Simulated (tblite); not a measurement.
**C4H9P (SMILES C[C@@H]1P[C@H]1C): GFN1-xTB**

What is the electronic atomisation energy of C4H9P at GFN1-xTB? 

The calculation is run with tblite 0.8.0.

14 further runs of the same task are left out: 14 set aside as unsound or not needed.

### 1 Starting point

C4H9P: 14 atoms, total charge 0, spin state singlet. As SMILES, `C[C@@H]1P[C@H]1C`. Geometry: optimised at GFN1-xTB.

Bond lengths: C1–C2 1.516 Å, C2–P3 1.855 Å, C2–C4 1.514 Å, P3–C4 1.850 Å, C4–C5 1.515 Å, C1–H6 1.091 Å, C1–H7 1.091 Å, C1–H8 1.092 Å, C2–H9 1.089 Å, P3–H10 1.412 Å, C4–H11 1.089 Å, C5–H12 1.091 Å, C5–H13 1.091 Å, C5–H14 1.093 Å. Some angles: C1–C2–P3 119.5°, C1–C2–C4 118.1°, P3–C2–C4 65.7°, C2–P3–C4 48.2°, C2–C4–P3 66.1°, C2–C4–C5 119.1°, P3–C4–C5 123.0°, C1–C2–H9 112.8°, P3–C2–H9 117.6°, C4–C2–H9 115.5°.

### 2 The harmonic vibrations at GFN1-xTB

File geom.xyz:

```xyz
14

C      0.071432     2.009388    -0.044612
C      0.357338     0.583009     0.382669
P      1.784789    -0.329429    -0.374079
C     -0.044930    -0.535992    -0.554617
C     -0.799865    -1.726095     0.001125
H      0.310756     2.152196    -1.099273
H      0.667800     2.709289     0.542492
H     -0.984623     2.244984     0.105297
H      0.149314     0.408538     1.436854
H      1.909997    -1.240199     0.697329
H     -0.440317    -0.200362    -1.512248
H     -0.390793    -2.031748     0.965050
H     -0.737598    -2.572201    -0.684810
H     -1.853321    -1.471359     0.138812
```

File run.py:

```python
import json
import numpy as np
from tblite.interface import Calculator
from tblite.interface import symbols_to_numbers
from ase.data import atomic_masses

symbols = list(map(str, np.loadtxt("geom.xyz", skiprows=2, usecols=0, dtype=str, ndmin=1)))
numbers = np.array(symbols_to_numbers(symbols))
positions = np.loadtxt("geom.xyz", skiprows=2, usecols=(1, 2, 3), ndmin=2) / 0.529177210903

xtb = Calculator("GFN1-xTB", numbers, positions, charge=0, uhf=0)
xtb.set("verbosity", 0)
xtb.set("accuracy", 0.01)
sp = xtb.singlepoint()
h = 0.005  # bohr
n = positions.size
H, D = np.zeros((n, n)), np.zeros((n, 3))
for a in range(n):
    g, d = [], []
    for sign in (1, -1):
        x = positions.ravel().copy()
        x[a] += sign * h
        xtb.update(x.reshape(-1, 3))
        y = xtb.singlepoint()
        g.append(y.get('gradient').ravel())
        d.append(y.get('dipole'))
    H[a], D[a] = (g[0] - g[1]) / (2 * h), (d[0] - d[1]) / (2 * h)
mass = np.repeat(atomic_masses[numbers], 3)
H = (H + H.T) / 2 / np.sqrt(np.outer(mass, mass))
# project out translations and rotations
com = positions - atomic_masses[numbers] @ positions / atomic_masses[numbers].sum()
T = [np.tile(v, len(numbers)) for v in np.eye(3)] + [np.cross(com, v).ravel() for v in np.eye(3)]
U, sv, _ = np.linalg.svd((np.array(T) * np.sqrt(mass)).T)
Q = U[:, (sv > 1e-3 * sv.max()).sum():]
w, V = np.linalg.eigh(Q.T @ H @ Q)
freq = np.sign(w) * np.sqrt(np.abs(w)) * 5140.487
inten = (((Q @ V).T / np.sqrt(mass)) @ D) ** 2
inten = inten.sum(axis=1) * 974.88
print(f"E = {sp.get('energy'):.8f} Eh, max gradient {np.abs(sp.get('gradient')).max():.2e} Eh/bohr")
print("mode   frequency/cm^-1   IR/(km/mol)")
for i, (v, s) in enumerate(zip(freq, inten), 1):
    print(f"{i:4d} {v:14.2f} {s:14.3f}")
zpe = freq[freq > 0].sum() / 2 / 219474.63
print(f"imaginary modes: {(freq < -10).sum()}, zero-point energy {zpe:.6f} Eh = {zpe * 2625.4996:.4f} kJ/mol")
out = {k: np.asarray(sp.get(k)).tolist() for k in ("energy", "gradient", "charges", "dipole", "orbital-energies", "orbital-occupations")}
out.update(symbols=symbols, positions=(positions * 0.529177210903).tolist(), frequencies=freq.tolist(), intensities=inten.tolist(), zpe=zpe)
json.dump(out, open("results.json", "w"))
```

On the command line:

```
$ python run.py
```

Output:

```text
E = -15.91680251 Eh, max gradient 2.63e-05 Eh/bohr
mode   frequency/cm^-1   IR/(km/mol)
   1         163.39          0.008
   2         171.22          0.047
   3         194.19          0.076
   4         280.50          0.530
   5         300.37          2.199
   6         388.34          0.726
   7         650.52         21.224
   8         662.23         26.465
   9         712.60          0.666
  10         860.71         14.706
  11         877.59         16.552
  12         948.21         45.992
  13         975.78          6.714
  14         999.64          9.370
  15        1063.97         18.174
  16        1079.90          1.270
  17        1119.74          1.418
  18        1150.44         21.158
  19        1153.09          1.059
  20        1266.47          3.840
  21        1365.34          2.158
  22        1391.55         16.247
  23        1392.97          1.833
  24        1473.90         10.770
  25        1474.91          8.951
  26        1476.78          5.627
  27        1477.80          7.435
  28        2219.28        523.839
  29        3018.79         20.996
  30        3020.14         16.380
  31        3046.82          0.856
  32        3049.27         18.859
  33        3056.31         19.943
  34        3057.50         19.244
  35        3069.94          1.927
  36        3070.48         49.212
imaginary modes: 0, zero-point energy 0.117737 Eh = 309.1191 kJ/mol
```

It took 2.2 s on 1 thread of Intel Xeon at 2.50GHz (Skylake/Cascade Lake), shared host.

### 3 The C atom: a single-point energy at GFN1-xTB

File molecule.xyz:

```xyz
1

C      0.000000     0.000000     0.000000
```

File xtb_job.py:

```python
"""GFN1-xTB single point"""
import json
import numpy as np
from tblite.interface import Calculator
from tblite.interface import symbols_to_numbers

symbols = list(map(str, np.loadtxt("molecule.xyz", skiprows=2, usecols=0, dtype=str, ndmin=1)))
numbers = np.array(symbols_to_numbers(symbols))
positions = np.loadtxt("molecule.xyz", skiprows=2, usecols=(1, 2, 3), ndmin=2) / 0.52917721

xtb = Calculator("GFN1-xTB", numbers, positions, charge=0, uhf=2)
xtb.set("verbosity", 0)
xtb.set("accuracy", 0.1)
xtb.add("spin-polarization", 1.0)
wfn = xtb.singlepoint()

print(f"Total energy: {wfn.get('energy') * 2625.4996:.8f} kJ/mol")
eps = np.atleast_2d(wfn.get("orbital-energies")) * 27.211386
occ = np.atleast_2d(wfn.get("orbital-occupations"))
filled = occ.sum(axis=0) if eps.shape[0] == 1 else occ[0]
homo = np.nonzero(filled > 0.5)[0].max()
print("  MO   occupation   energy/eV")
for i in range(max(0, homo - 4), min(eps.shape[1], homo + 5)):
    print(f"{i + 1:4d} {filled[i]:10.4f} {eps[0, i]:12.4f}")
mu = wfn.get("dipole") * 2.541746
print(f"Dipole moment: {np.linalg.norm(mu):.4f} D, components " + " ".join(f"{c:.4f}" for c in mu))
q = wfn.get("charges")
print("Charges:", " ".join(f"{s}{i + 1}={c:+.4f}" for i, (s, c) in enumerate(zip(symbols, q))))
out = {k: np.asarray(wfn.get(k)).tolist() for k in ("energy", "gradient", "charges", "dipole", "orbital-energies", "orbital-occupations")}
out.update(symbols=symbols, positions=(positions * 0.529177210903).tolist())
json.dump(out, open("results.json", "w"))
```

On the command line:

```
$ python xtb_job.py
```

Output:

```text
Total energy: -4685.65511807 kJ/mol
  MO   occupation   energy/eV
   1     1.0000     -14.9491
   2     0.6667     -11.2868
   3     0.6667     -11.2868
   4     0.6667     -11.2868
Dipole moment: 0.0000 D, components 0.0000 0.0000 0.0000
Charges: C1=+0.0000
```

Wall time 0.37 s (1 thread of Intel Xeon at 2.50GHz (Skylake/Cascade Lake), shared host).

### 4 The H atom: a single-point energy at GFN1-xTB

File start.xyz:

```xyz
1

H      0.000000     0.000000     0.000000
```

File xtb_job.py:

```python
import json
import numpy as np
from tblite.interface import Calculator
from tblite.interface import symbols_to_numbers

symbols = list(map(str, np.loadtxt("start.xyz", skiprows=2, usecols=0, dtype=str, ndmin=1)))
numbers = np.array(symbols_to_numbers(symbols))
positions = np.loadtxt("start.xyz", skiprows=2, usecols=(1, 2, 3), ndmin=2) / 0.529177210903

xtb = Calculator("GFN1-xTB", numbers, positions, charge=0, uhf=1)
xtb.set("accuracy", 0.1)
xtb.add("spin-polarization", 1.0)
res = xtb.singlepoint()

print(f"Total energy: {res.get('energy'):.8f} Eh")
eps = np.atleast_2d(res.get("orbital-energies")) * 27.211386
occ = np.atleast_2d(res.get("orbital-occupations"))
filled = occ.sum(axis=0) if eps.shape[0] == 1 else occ[0]
homo = np.nonzero(filled > 0.5)[0].max()
print(f"HOMO {eps[0, homo]:.4f} eV")
if homo + 1 < eps.shape[1]:
    print(f"LUMO {eps[0, homo + 1]:.4f} eV, gap {eps[0, homo + 1] - eps[0, homo]:.4f} eV")
mu = res.get("dipole") * 2.541746
print(f"dipole: {np.linalg.norm(mu):.4f} D, components " + " ".join(f"{c:.4f}" for c in mu))
q = res.get("charges")
print("Charges:", " ".join(f"{s}{i + 1}={c:+.4f}" for i, (s, c) in enumerate(zip(symbols, q))))
out = {k: np.asarray(res.get(k)).tolist() for k in ("energy", "gradient", "charges", "dipole", "orbital-energies", "orbital-occupations")}
out.update(symbols=symbols, positions=(positions * 0.529177210903).tolist())
json.dump(out, open("results.json", "w"))
```

Run the same way, it converges to -0.43724 Eh (log not shown).

### 5 The P atom: a single-point energy at GFN1-xTB

File geom.xyz:

```xyz
1

P      0.000000     0.000000     0.000000
```

File run.py:

```python
import json
import numpy as np
from ase.io import read
from tblite.ase import TBLite
from ase.units import kJ, mol as mol_
from ase.units import Debye

system = read("geom.xyz")
start = system.get_positions()

system.calc = TBLite(
    method="GFN1-xTB",
    multiplicity=4,
    accuracy=0.1,
    spin_polarization=1.0,
    verbosity=0,
)
print(f"Energy: {system.get_potential_energy() / (kJ / mol_):.6f} kJ/mol")
print(f"Dipole: {np.linalg.norm(system.get_dipole_moment()) / Debye:.4f} D")
print("Charges:", np.round(system.get_charges(), 4))
json.dump(dict(energy=system.get_potential_energy(), forces=system.get_forces().tolist(), dipole=system.get_dipole_moment().tolist(), charges=system.get_charges().tolist(),
               symbols=system.get_chemical_symbols(), start=start.tolist(), final=system.positions.tolist()), open("results.json", "w"))
```

Run the same way, it converges to -2.48848 Eh (log not shown).

### 6 Summary of results

At GFN1-xTB:

| quantity | value |
| --- | --- |
| molecule: total energy | -15.91680 Eh |
| molecule: dipole moment | 1.13 D |
| molecule: HOMO energy | -11.22 eV |
| molecule: LUMO energy | -5.98 eV |
| molecule: HOMO–LUMO gap | 5.24 eV |
| molecule: largest force on an atom | 0.002 eV/Å |
| molecule: lowest harmonic wavenumber | 163 cm⁻¹ |
| molecule: highest harmonic wavenumber | 3070 cm⁻¹ |
| molecule: zero-point energy | 309.1 kJ/mol |
| C atom: total energy | -1.78467 Eh |
| C atom: dipole moment | 0.00 D |
| C atom: HOMO energy (as the program lists it) | -11.29 eV |
| C atom: largest force on an atom | 0.000 eV/Å |
| H atom: total energy | -0.43724 Eh |
| H atom: dipole moment | 0.00 D |
| H atom: HOMO energy (as the program lists it) | -12.87 eV |
| H atom: largest force on an atom | 0.000 eV/Å |
| P atom: total energy | -2.48848 Eh |
| P atom: dipole moment | 0.00 D |
| P atom: largest force on an atom | 0.000 eV/Å |
| electronic atomisation energy | 64.068 eV |

**Reading.** Taking the molecule apart into free atoms costs 64.07 eV (6182 kJ/mol), before zero-point energy and without spin-orbit coupling. Tight-binding and semi-empirical models aren't fitted to free atoms, so this value can be far from the true one. All 36 modes (molecule) are real, so the shape is a minimum at this level.
